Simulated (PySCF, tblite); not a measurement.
# C4H7GaOS2: geometry, infrared bands and NMR shifts

What infrared bands and NMR shifts should C4H7GaOS2 (`CSC1=CC=[O+][GaH2-][S]1`) show?

Programs: tblite 0.8.0 and PySCF 2.14.0, with density-fitted response routines of our own. Each step states its level of theory. These are calculated values for one molecule in the gas phase, unless marked as measured. Atoms are numbered from 0 throughout.

## (1) Starting geometry

15 atoms, charge 0, multiplicity 1; geometry from: force field or distance geometry start.

Bonds of the start (Å): C0–S1 1.83, S1–C2 1.77, C2–C3 1.31, C3–C4 1.42, C4–O5 1.22, O5–Ga6 1.82, Ga6–S7 2.27, S7–C2 1.79, C0–H8 1.12, C0–H9 1.11, C0–H10 1.11, C3–H11 1.13, C4–H12 1.14, Ga6–H13 1.62, Ga6–H14 1.61.

## (2) Geometry optimisation with GFN2-xTB

Job settings and geometry (Å):

```
{"job": {"kind": "relax", "xc": "GFN2-xTB", "basis": "xTB"}, "charge": 0, "multiplicity": 1}
C      3.141000    -0.151500     0.427900
S      1.799800    -1.383700     0.302600
C      0.246800    -0.572300     0.057800
C     -0.827000    -1.313800    -0.060100
C     -2.185100    -0.946800    -0.250000
O     -2.725300     0.140200    -0.390800
Ga    -1.898700     1.760600    -0.364800
S      0.283800     1.215600    -0.029700
H      3.930200    -0.418100    -0.323100
H      3.518500    -0.159000     1.471400
H      2.790600     0.875800     0.217600
H     -0.632400    -2.421200     0.035000
H     -2.919200    -1.812500    -0.301500
H     -2.421000     2.605700     0.915500
H     -2.106300     2.588900    -1.729700
```

Started as:

```console
> OMP_NUM_THREADS=1 python probes_run.py task.json out
```

One launch serves the whole session: the jobs run in the order shown.

Output:

```text
step      E/eV     max force
  0    -650.04554    4.914
  1    -650.46628    1.790
  2    -650.56137    1.133
  3    -650.62794    0.595
  4    -650.64535    0.407
  5    -650.66314    0.308
  6    -650.67314    0.281
  7    -650.68458    0.244
  8    -650.68972    0.181
  9    -650.69337    0.135
 10    -650.69593    0.119
 11    -650.69806    0.114
 12    -650.69962    0.117
 13    -650.70079    0.114
 14    -650.70162    0.072
 15    -650.70216    0.075
 16    -650.70255    0.058
 17    -650.70290    0.051
 18    -650.70321    0.042
 19    -650.70343    0.043
 20    -650.70356    0.035
 21    -650.70367    0.032
 22    -650.70375    0.025
 23    -650.70380    0.019
 24    -650.70383    0.020
 25    -650.70387    0.018
 26    -650.70393    0.020
 27    -650.70400    0.020
 28    -650.70408    0.022
 29    -650.70415    0.027
 30    -650.70424    0.033
 31    -650.70433    0.029
 32    -650.70442    0.022
 33    -650.70449    0.020
 34    -650.70456    0.032
 35    -650.70467    0.041
 36    -650.70481    0.041
 37    -650.70496    0.036
 38    -650.70508    0.028
 39    -650.70519    0.030
 40    -650.70538    0.046
 41    -650.70569    0.070
 42    -650.70617    0.091
 43    -650.70686    0.100
 44    -650.70789    0.099
 45    -650.70938    0.111
 46    -650.71071    0.152
 47    -650.70871    0.307
 48    -650.71346    0.151
 49    -650.71332    0.098
 50    -650.71565    0.095
 51    -650.71701    0.112
 52    -650.71883    0.129
 53    -650.72215    0.098
 54    -650.72327    0.093
 55    -650.72471    0.110
 56    -650.72583    0.104
 57    -650.72778    0.099
 58    -650.72943    0.106
 59    -650.73064    0.081
 60    -650.73153    0.081
 61    -650.73225    0.074
 62    -650.73286    0.082
 63    -650.73350    0.078
 64    -650.73430    0.061
 65    -650.73492    0.054
 66    -650.73554    0.060
 67    -650.73602    0.055
 68    -650.73642    0.047
 69    -650.73691    0.058
 70    -650.73756    0.066
 71    -650.73837    0.096
 72    -650.73920    0.104
 73    -650.73990    0.075
 74    -650.74038    0.049
 75    -650.74069    0.045
 76    -650.74095    0.050
 77    -650.74127    0.049
 78    -650.74168    0.048
 79    -650.74213    0.045
 80    -650.74251    0.053
 81    -650.74310    0.069
 82    -650.74387    0.080
 83    -650.74473    0.070
 84    -650.74534    0.062
 85    -650.74567    0.049
 86    -650.74589    0.034
 87    -650.74614    0.038
 88    -650.74641    0.044
 89    -650.74667    0.052
 90    -650.74696    0.059
 91    -650.74725    0.046
 92    -650.74749    0.033
 93    -650.74768    0.034
 94    -650.74792    0.040
 95    -650.74820    0.052
 96    -650.74861    0.061
 97    -650.74916    0.064
 98    -650.74979    0.062
 99    -650.75028    0.051
100    -650.75060    0.051
101    -650.75080    0.037
102    -650.75096    0.034
103    -650.75111    0.033
104    -650.75130    0.030
105    -650.75150    0.044
106    -650.75170    0.047
107    -650.75198    0.039
108    -650.75221    0.029
109    -650.75236    0.022
110    -650.75247    0.020
111    -650.75257    0.026
112    -650.75267    0.023
113    -650.75277    0.023
114    -650.75285    0.018
115    -650.75290    0.016
116    -650.75293    0.012
117    -650.75294    0.013
118    -650.75296    0.015
119    -650.75299    0.013
120    -650.75302    0.011
121    -650.75304    0.012
122    -650.75306    0.012
123    -650.75308    0.008
```

Relaxation path: (not every step is listed)

| step | energy from step 0 (eV) | largest force (eV/Å) |
| --- | --- | --- |
| 0 | 0.0000 | 4.9139 |
| 1 | -0.4207 | 1.7900 |
| 2 | -0.5158 | 1.1328 |
| 3 | -0.5824 | 0.5947 |
| 4 | -0.5998 | 0.4069 |
| 5 | -0.6176 | 0.3080 |
| 6 | -0.6276 | 0.2815 |
| 7 | -0.6390 | 0.2443 |
| 8 | -0.6442 | 0.1808 |
| 19 | -0.6579 | 0.0426 |
| 30 | -0.6587 | 0.0331 |
| 41 | -0.6602 | 0.0699 |
| 52 | -0.6733 | 0.1295 |
| 63 | -0.6880 | 0.0778 |
| 74 | -0.6948 | 0.0491 |
| 85 | -0.7001 | 0.0493 |
| 96 | -0.7031 | 0.0608 |
| 107 | -0.7064 | 0.0391 |
| 118 | -0.7074 | 0.0151 |
| 119 | -0.7074 | 0.0127 |
| 120 | -0.7075 | 0.0110 |
| 121 | -0.7075 | 0.0124 |
| 122 | -0.7075 | 0.0118 |
| 123 | -0.7075 | 0.0085 |

Close pairs (by a distance rule), those that changed most:

| bond | before (Å) | after (Å) | change (Å) |
| --- | --- | --- | --- |
| Ga6–S7 | 2.274 | 2.383 | +0.108 |
| C2–C3 | 1.310 | 1.402 | +0.092 |
| C2–S7 | 1.790 | 1.703 | -0.088 |
| Ga6–H13 | 1.621 | 1.541 | -0.079 |
| Ga6–H14 | 1.610 | 1.542 | -0.068 |
| C4–O5 | 1.222 | 1.280 | +0.058 |
| C3–H11 | 1.128 | 1.081 | -0.048 |
| C3–C4 | 1.420 | 1.374 | -0.046 |

The final coordinates are the input of the step that follows.

## (3) Harmonic vibrations with GFN2-xTB

Job settings and geometry (Å):

```
{"job": {"kind": "ir", "xc": "GFN2-xTB", "basis": "xTB"}, "charge": 0, "multiplicity": 1}
C      3.042912    -0.115882     0.358566
S      1.798864    -1.413535     0.173068
C      0.296605    -0.553319     0.014174
C     -0.813995    -1.397384    -0.123970
C     -2.127318    -1.012461    -0.245985
O     -2.575517     0.186383    -0.263349
Ga    -1.894335     1.914194    -0.207248
S      0.347417     1.148430     0.048962
H      3.996297    -0.623894     0.462817
H      2.818614     0.471195     1.243611
H      3.036038     0.517397    -0.523072
H     -0.601043    -2.456981    -0.124849
H     -2.879731    -1.803177    -0.333572
H     -2.367202     2.589800     1.095078
H     -2.082019     2.557223    -1.596142
```

Output:

```text
mode    cm-1     km/mol
  1      40.7      0.25
  2      70.2      0.52
  3     114.7      7.73
  4     157.4      2.28
  5     165.5      0.14
  6     167.0     20.23
  7     275.8      2.20
  8     278.2      8.59
  9     285.8      1.17
 10     338.0     18.25
 11     354.0      8.38
 12     362.6     28.89
 13     410.5    113.16
 14     486.0    124.48
 15     525.9     13.92
 16     572.8     69.69
 17     684.8    415.34
 18     738.6      8.86
 19     756.7     12.49
 20     788.9     14.64
 21     889.4      0.90
 22     916.5     82.40
 23     940.4      0.97
 24     952.7      9.12
 25    1110.0    109.83
 26    1253.3     76.09
 27    1310.9      3.56
 28    1315.6    121.52
 29    1418.8     14.59
 30    1422.0      7.19
 31    1442.1    119.37
 32    1517.2    979.61
 33    1737.6    586.99
 34    1744.3    110.87
 35    2909.3     37.40
 36    3041.1      2.90
 37    3047.6      0.38
 38    3063.5      0.73
 39    3077.6      4.37
```

The strongest bands and the atoms that carry them (share of the mass-weighted mode):

| cm⁻¹ | km/mol | atoms |
| --- | --- | --- |
| 410 | 113.2 | H13 44 %, H14 44 % |
| 486 | 124.5 | H14 44 %, H13 43 % |
| 685 | 415.3 | H13 49 %, H14 48 % |
| 1316 | 121.5 | H12 73 %, O5 16 % |
| 1442 | 119.4 | C3 45 %, C2 18 %, C4 14 %, H11 11 % |
| 1517 | 979.6 | C4 60 %, C3 26 % |
| 1738 | 587.0 | H14 69 %, H13 29 % |
| 1744 | 110.9 | H13 70 %, H14 30 % |

## (4) NMR shieldings: PBE0/pcSseg-1

Same as in step 3 but for these lines:

```diff
@@ -1,2 +1,2 @@
-{"job": {"kind": "ir", "xc": "GFN2-xTB", "basis": "xTB"}, "charge": 0, "multiplicity": 1}
+{"job": {"kind": "nmr", "xc": "PBE0", "basis": "pcSseg-1"}, "charge": 0, "multiplicity": 1}
 C      3.042912    -0.115882     0.358566
```

Level: GIAO PBE0/pcSseg-1 NMR shielding, non-relativistic, gas phase.

Output:

```text
coarse grid: 63256 points
cycle   1  E = -2951.9078872954  dE =  6.675e-01  |g| = 1.155e+00  |ddm| = 3.966e+00
cycle   2  E = -2951.5158626599  dE =  3.920e-01  |g| = 1.813e+00  |ddm| = 1.922e+00
cycle   3  E = -2952.0139880563  dE = -4.981e-01  |g| = 4.758e-01  |ddm| = 1.684e+00
cycle   4  E = -2952.0599563025  dE = -4.597e-02  |g| = 8.442e-02  |ddm| = 4.574e-01
cycle   5  E = -2952.0607897469  dE = -8.334e-04  |g| = 3.314e-02  |ddm| = 8.293e-02
cycle   6  E = -2952.0610287900  dE = -2.390e-04  |g| = 1.267e-02  |ddm| = 3.869e-02
cycle   7  E = -2952.0610651754  dE = -3.639e-05  |g| = 2.790e-03  |ddm| = 1.370e-02
cycle   8  E = -2952.0610668781  dE = -1.703e-06  |g| = 7.662e-04  |ddm| = 3.306e-03
final grid: 130432 points
cycle   9  E = -2952.0611468652  dE =  1.949e-07  |g| = 1.264e-03  |ddm| = 2.705e-03
cycle  10  E = -2952.0611459708  dE =  8.943e-07  |g| = 2.213e-03  |ddm| = 3.826e-03
cycle  11  E = -2952.0611472753  dE = -1.304e-06  |g| = 1.796e-04  |ddm| = 2.517e-03
cycle  12  E = -2952.0611472834  dE = -8.157e-09  |g| = 3.817e-05  |ddm| = 2.087e-04
cycle  13  E = -2952.0611472837  dE = -3.083e-10  |g| = 1.133e-05  |ddm| = 4.296e-05
converged SCF energy = -2952.0611472837

GIAO shielding tensors (ppm)
atom      isotropic    diamagn.    paramagn.     s11        s22        s33       span
  0 C      164.627     252.587     -87.961    157.495    159.951    176.435     18.940
  1 S      309.551    1057.061    -747.510     23.981    336.703    567.968    543.987
  2 C      -29.350     263.575    -292.924   -139.250    -85.844    137.045    276.295
  3 C       71.276     257.327    -186.051    -38.903    105.549    147.183    186.086
  4 C        6.562     244.853    -238.291    -81.179     -5.154    106.020    187.199
  5 O       70.722     402.775    -332.053   -130.863    -52.293    395.321    526.185
  6 Ga    1475.510    2636.791   -1161.281   1312.962   1404.295   1709.272    396.310
  7 S      363.919    1060.605    -696.685     71.112    358.924    661.722    590.610
  8 H       29.429      27.738       1.691     24.642     26.332     37.312     12.671
  9 H       28.922      30.820      -1.897     23.855     27.658     35.254     11.399
 10 H       28.889      30.808      -1.918     23.817     27.674     35.177     11.360
 11 H       25.539      32.280      -6.742     23.130     23.405     30.080      6.949
 12 H       23.669      26.601      -2.932     19.958     25.258     25.791      5.833
 13 H       26.592      28.217      -1.625     20.746     21.568     37.460     16.714
 14 H       26.602      28.210      -1.608     20.790     21.533     37.484     16.694
```

Run time: 80 s. Hardware: 1 thread of Arm Neoverse N1, shared host; peak memory 0.95 GiB.

The references, computed at this level on geometries of the same kind, shield at (ppm): ¹H TMS 31.72, ¹³C TMS 186.9, ¹⁷O H2O 336.1, ³³S CS2 504. Their shielding less the atom's gives the shift. The references are single molecules in the gas phase, so shifts against H2O, NH3, PH3, H3PO4 or CFCl3 are not on the usual liquid scales and can be off by tens of ppm. Atoms listed in one row are averaged.

| atoms | environment | σ (ppm) | δ (ppm) |
| --- | --- | --- | --- |
| C2 | β carbon of a C=C–C=O unit | -29.3 | 216.3 |
| C4 | aldehyde carbonyl carbon | 6.6 | 180.4 |
| C3 | α carbon of a C=C–C=O unit | 71.3 | 115.6 |
| C0 | methyl carbon bonded to S | 164.6 | 22.3 |
| H12 | hydrogen on an aldehyde carbonyl carbon | 23.67 | 8.05 |
| H11 | hydrogen on an α carbon of a C=C–C=O unit | 25.54 | 6.18 |
| H13, H14 | hydrogen on a Ga bonded to O, S, in a 6-membered ring | 26.60 | 5.12 |
| H8, H9, H10 | hydrogen on a methyl carbon bonded to S | 29.08 | 2.64 |
| S1 | sulfide sulfur | 310 | 194 |
| S7 | sulfur bonded to C, Ga, in a 6-membered ring | 364 | 140 |
| O5 | donor oxygen of a Lewis adduct | 70.7 | 265.4 |
| Ga6 | Ga bonded to O, S, 2 H, in a 6-membered ring | 1476 | – |

Charges from the same density, by scheme (e):

| atoms | Mulliken | IAO | Hirshfeld | ESP fit |
| --- | --- | --- | --- | --- |
| C0 | -0.39 | -0.51 | -0.12 | -0.30 |
| S1 | 0.15 | 0.26 | 0.09 | -0.07 |
| C2 | -0.38 | -0.15 | 0.01 | 0.26 |
| C3 | -0.15 | -0.30 | -0.12 | -0.59 |
| C4 | 0.36 | 0.20 | 0.10 | 0.45 |
| O5 | -0.60 | -0.46 | -0.20 | -0.47 |
| Ga6 | 0.73 | 0.50 | 0.32 | 0.75 |
| S7 | -0.19 | -0.07 | -0.06 | -0.25 |

Mayer bond orders: C0–S1 1.00, S1–C2 1.16, C2–C3 1.26, C3–C4 1.46, C4–O5 1.37, O5–Ga6 0.45, Ga6–S7 0.46, S7–C2 1.33.

Ring of atoms C2, C3, C4, O5, Ga6, S7: NICS(0) 2.8, NICS(1) 0.5, NICS(1)zz 7.1 ppm (means of both faces).

## (5) Outcome

```
                                                              quantity                          value
                             strongest single infrared mode (GFN2-xTB)          1517 cm⁻¹, 980 km/mol
                                          zero-point energy (GFN2-xTB)                  58.2 kcal/mol
                                ¹³C shifts against TMS (PBE0/pcSseg-1)  216.3, 180.4, 115.6, 22.3 ppm
¹H shifts against TMS (PBE0/pcSseg-1, means over atoms taken as alike)     8.05, 6.18, 5.12, 2.64 ppm
                                ³³S shifts against CS2 (PBE0/pcSseg-1)                   194, 140 ppm
                                ¹⁷O shifts against H2O (PBE0/pcSseg-1)                      265.4 ppm
                                      shieldings of Ga (PBE0/pcSseg-1)                 Ga6 1475.5 ppm
```

What this shows: Relaxing lowered the energy by 0.708 eV in 123 steps; the close pair that moved most is Ga6–S7, from 2.274 to 2.383 Å. All 39 modes are real, so the xTB geometry is a minimum. The strongest single mode, at 1517 cm⁻¹, moves mainly C4. GFN2-xTB is a fitted tight-binding method: band positions and strengths are rough. Its intensities can rank the bands wrongly. At PBE0/pcSseg-1: Shielding is most anisotropic at S7 (span 591 ppm, paramagnetic term -697 ppm). Spin-orbit coupling is left out, which matters for shieldings and couplings at and beside the heavy atoms.
